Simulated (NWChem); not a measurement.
# TPSSh/6-31G(d) (spherical functions) run of C4H6S (2,3-dihydrothiophene)

What is the electronic atomisation energy of C4H6S (2,3-dihydrothiophene) at TPSSh/6-31G* (spherical functions)? 

Program for the calculation: NWChem 7.3.0.

### 1 The system as given

C4H6S: 11 atoms, total charge 0, spin state singlet. SMILES: `C1=CSCC1`. The shape is that of a PBE0-D4/def2-TZVP optimisation.

Bond lengths: C1–C2 1.329 Å, C2–S3 1.749 Å, S3–C4 1.823 Å, C1–C5 1.500 Å, C4–C5 1.528 Å, C1–H6 1.083 Å, C2–H7 1.082 Å, C4–H8 1.089 Å, C4–H9 1.092 Å, C5–H10 1.099 Å, C5–H11 1.093 Å. Some angles: C1–C2–S3 115.0°, C2–C1–C5 114.2°, C2–S3–C4 90.3°, S3–C4–C5 106.7°, C1–C5–C4 106.3°, C1–C2–H7 126.2°, S3–C2–H7 118.7°, C2–C1–H6 123.2°, C5–C1–H6 122.4°, S3–C4–H8 109.2°.

### 2 The energy at TPSSh/6-31G(d) (spherical functions) (run 1)

The input, sp.xyz:

```xyz
11

C      0.280500     1.058200    -0.374100
C      1.266700     0.759000     0.465700
S      1.220700    -0.865500     1.112000
C     -0.478300    -1.076400     0.485100
C     -0.649000    -0.083500    -0.663200
H      0.197200     2.015800    -0.873100
H      2.082600     1.409500     0.751800
H     -0.623300    -2.113100     0.183800
H     -1.164400    -0.846900     1.303500
H     -0.374400    -0.543900    -1.622300
H     -1.692700     0.229900    -0.748800
```

The input, sp.nw:

```
start sp
memory stack 880 mb heap 220 mb global 1100 mb

geometry units angstrom noautosym nocenter noautoz
 load format xyz sp.xyz
end

basis "ao basis" spherical bse
 * library 6-31G*
end

dft
 xc xctpssh
 grid xcoarse
 convergence energy 1e-08
 maxiter 100
 mulliken
 noprint "final vectors analysis"
end

task dft energy
```

Run with:

```
nwchem sp.nw > sp.out
```

Output:

```text
Northwest Computational Chemistry Package (NWChem) 7.3.0
             --------------------------------------------------------

           Job information
           ---------------

    nwchem branch   = 7.3.0
    use scalapack   = T
    input           = sp.nw
    prefix          = sp.
    data base       = ./sp.db
    status          = startup
    nproc           =        1

           Memory information
           ------------------

[... 5 lines left out ...]
    hardfail = no
[... 126 lines left out ...]
  convergence criterion.
[... 38 lines left out ...]
          Spatial weights used:  Erf1
[... 31 lines left out ...]
 Total energy =    -554.275454
[... 42 lines left out ...]
         Total DFT energy =     -554.210136686153
[... 3 lines left out ...]
 Nuclear repulsion energy =      218.162011508602
[... 39 lines left out ...]
     Multipole analysis of the density
     ---------------------------------

     L   x y z        total         alpha         beta         nuclear
     -   - - -        -----         -----         ----         -------
     0   0 0 0     -0.000000    -23.000000    -23.000000     46.000000

     1   1 0 0     -0.524717    -19.608995    -19.608995     38.693273
[... 8 lines of this table left out ...]
     2   0 0 2    -29.281861    -72.187856    -72.187856    115.093851

 Task  times  cpu:        9.8s     wall:        9.8s
 Total times  cpu:        9.8s     wall:        9.8s
```

It took 11 s on 1 thread of AMD EPYC 9R45 (Zen 5), shared host; peak memory 0.11 GiB.

### 3 The C atom (run 2)

The input, c.nw:

```
echo
start c
memory stack 880 mb heap 220 mb global 1100 mb

geometry noautosym nocenter noautoz
  C        0.000000       0.000000       0.000000
end

basis spherical bse
  C library 6-31G*
end

dft
  xc xctpssh
  mult 3
  grid xcoarse
  convergence energy 1e-08
  maxiter 100
  mulliken
  print low
end

task dft energy
```

Run with:

```
nwchem c.nw > c.out
```

Output:

```text
============================== echo of input deck ==============================
echo
start c
memory stack 880 mb heap 220 mb global 1100 mb

geometry noautosym nocenter noautoz
  C        0.000000       0.000000       0.000000
end

basis spherical bse
  C library 6-31G*
end

dft
  xc xctpssh
  mult 3
  grid xcoarse
  convergence energy 1e-08
  maxiter 100
  mulliken
  print low
end

task dft energy
================================================================================

[... 22 lines left out ...]
    hardfail = no
[... 29 lines left out ...]
            Nuclear Dipole moment (a.u.)
[... 56 lines left out ...]
         Total DFT energy =      -37.849022375200
[... 1 line left out ...]
           Coulomb energy =       17.906664396578
[... 1 line left out ...]
 Nuclear repulsion energy =        0.000000000000
[... 25 lines left out ...]
    Atom       Charge   Shell Charges
 -----------   ------   -------------------------------------------------------
    1 C    6     6.00   2.00  0.92  1.18  1.08  0.82  0.00

     ------------------------------------------
      Spin Density - Lowdin Population Analysis
     ------------------------------------------

    Atom       Charge   Shell Charges
 -----------   ------   -------------------------------------------------------
    1 C    6     2.00   0.00  0.03  1.18 -0.03  0.82 -0.00

     --------------------------
     Expectation value of S2:
     --------------------------
      <S2> =      2.0025 (Exact =     2.0000)

 Task  times  cpu:        0.1s     wall:        0.1s
 Total times  cpu:        0.1s     wall:        0.1s
```

Wall time 0.6 s (1 thread of AMD EPYC 9R45 (Zen 5), shared host); peak memory 0.1 GiB.

Run 3 isn't shown in full; the table further down has it.

### 4 The S atom (run 4)

The input, input.nw:

```
start input
memory stack 880 mb heap 220 mb global 1100 mb

geometry units bohr noautosym nocenter noautoz
  S      0.00000000     0.00000000     0.00000000
end

basis spherical bse
  * library 6-31G*
end

dft
  xc xctpssh
  mult 3
  grid xcoarse
  convergence energy 1e-08
  iterations 100
  mulliken
  print low
end

task dft energy
```

Run the same way, it converges to -398.10115 Eh (log not shown).

### 5 The series

| run | level | partner | energy (Eh) | wall time |
| --- | --- | --- | --- | --- |
| 1 | TPSSh/6-31G* (spherical functions) | base | -554.210137 | 11 s |
| 2 | UTPSSh/6-31G* (spherical functions) | atoms | -37.849022 | 0.6 s |
| 3 | UTPSSh/6-31G* (spherical functions) | atoms | -0.497888 | 0.54 s |
| 4 | UTPSSh/6-31G* (spherical functions) | atoms | -398.101154 | 0.76 s |

### 6 Summary of results

At TPSSh/6-31G* (spherical functions):

```
                     quantity          value
         S atom: total energy  -398.10115 Eh
                 S atom: ⟨S²⟩          2.003
electronic atomisation energy      46.955 eV
```

In words: Taking the molecule apart into free atoms costs 46.96 eV (1083 kcal/mol), before zero-point energy and without spin-orbit coupling. All runs together took 12 s, the longest 11 s.
